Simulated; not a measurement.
A first try at a rigid torsion scan of CH4BI, SMILES CBI, using the program through its Python package.

Script `ch4bi_torsion.py`:
```python
'''Rigid torsion scan of CH4BI.'''

import dft
from ase import Atoms

atoms = Atoms(['C', 'B', 'I', 'H', 'H', 'H', 'H'], positions=[
    [-0.6136, -0.0597, -0.4032],
    [0.6555, -0.2592, 0.4272],
    [1.8295, 1.4583, 1.091],
    [-1.2999, 0.6048, 0.1757],
    [-0.4078, 0.515, -1.3701],
    [-1.13, -0.9739, -0.6649],
    [1.0275, -1.3533, 0.6987],
])

# relax first, so that the scan starts from a minimum
first = (
    dft.Crystal.molecule_from_ase(atoms).calculation()
    .basis(gaussian='def2-SVP')
    .basis(500)
    .functional('pbe0')
    .relax(force_tolerance=0.02, max_steps=30)
)
atoms.positions = first.run(threads=1, pin='off').report['positions_ang']

start = atoms.get_dihedral(3, 0, 1, 2)
energies = {}
for turn in range(0, 360, 30):
    turned = atoms.copy()
    turned.set_dihedral(3, 0, 1, 2, start + turn, indices=[1, 2, 6])
    calculation = (
        dft.Crystal.molecule_from_ase(turned).calculation()
        .basis(gaussian='def2-SVP')
        .correlation('mp2')
        .basis(500)
    )
    energies[round((start + turn) % 360)] = calculation.run(threads=1, pin='off').report['free_energy_ev']
floor = min(energies.values())
print('dihedral H3-C0-B1-I2 (deg)   E - E(min) (eV)')
for angle, e in sorted(energies.items()):
    print(f'{angle:8d} {(e - floor):14.3f}  ' + '#' * int(30 * (e - floor) / max(max(energies.values()) - floor, 1e-9)))
```

`python ch4bi_torsion.py` gives:
```text
Traceback (most recent call last):
  File "ch4bi_torsion.py", line 24, in <module>
    atoms.positions = first.run(threads=1, pin='off').report['positions_ang']
                      ~~~~~~~~~^^^^^^^^^^^^^^^^^^^^^^
  ...
dft.RefusalError: invalid value for `basis.gaussian`: such a run doesn't read basis.ecutwfc; remove what it names
```
(Library frames cut from the traceback.)

Why does it end like this?

The fault: a plane-wave cutoff beside a Gaussian basis. The correction:

```diff
--- before
+++ after
@@ -19,5 +19,4 @@
     .basis(gaussian='def2-SVP')
-    .basis(500)
     .functional('pbe0')
-    .relax(force_tolerance=0.02, max_steps=30)
+    .relax(force_tolerance=0.02, max_steps=80)
 )
@@ -34,3 +33,2 @@
         .correlation('mp2')
-        .basis(500)
     )
```

The mended script runs so:

```console
$ python ch4bi_torsion.py
dihedral H3-C0-B1-I2 (deg)   E - E(min) (eV)
      29          0.024  ########
      59          0.065  ########################
      89          0.078  #############################
     119          0.062  #######################
     149          0.042  ###############
     179          0.036  #############
     209          0.044  ################
     239          0.064  ########################
     269          0.079  ##############################
     299          0.065  ########################
     329          0.024  #########
     359          0.000
```

The scan is rigid and the energies are electronic, in a modest basis. With rigid groups the curve can differ much from the relaxed path, the start wasn't checked as a minimum of this torsion, and equivalent turns needn't return to the same energy. def2 sets replace the cores of elements past krypton by effective core potentials. The start is relaxed with a density functional and scanned with the wavefunction method, so it isn't exactly that method's minimum. Timing: 100 s on 1 thread of Arm Neoverse V1, with other jobs on the host, peak memory 0.22 GiB.
